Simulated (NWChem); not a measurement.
# C₂H₆F₂Si; SMILES C[Si](C)(F)F

All runs: NWChem. Medium grid unless said otherwise, to which SCAN and Minnesota functionals are sensitive. Structure relaxed at the PBE0/def2-SVP level. Hybrids' shares of exact exchange are those that their runs print; pure functionals count as 0. The functionals differ in more than this share.

| row | share of exact exchange | highest occupied level (eV) |
|---|---|---|
| PBE/def2-SVP | 0.00 | -7.46 |
| r2SCAN/def2-SVP | 0.00 | -7.88 |
| TPSSh/def2-SVP | 0.10 | -8.22 |
| B3LYP/def2-SVP | 0.20 | withheld |
| Hartree-Fock/def2-SVP | 1.00 | -12.56 |

**Question.** Fit a straight line of the last column on the one before it, predict the withheld value, and compare with the run.

**Answer.** 
1. Means of the 4 shown rows: x = 0.275, y = -9.030. Slope Σ(x − x̄)(y − ȳ)/Σ(x − x̄)² = -3.449/0.7075 = -4.875; intercept -7.689.
2. The shown rows scatter about the line by 0.151 (root mean square); the largest residual is +0.23, at PBE/def2-SVP.
3. At x = 0.20 (B3LYP/def2-SVP; inside the shown range) the line gives -8.66.
4. The run gives -8.73, -0.07 from the line, 0.5 times the scatter.
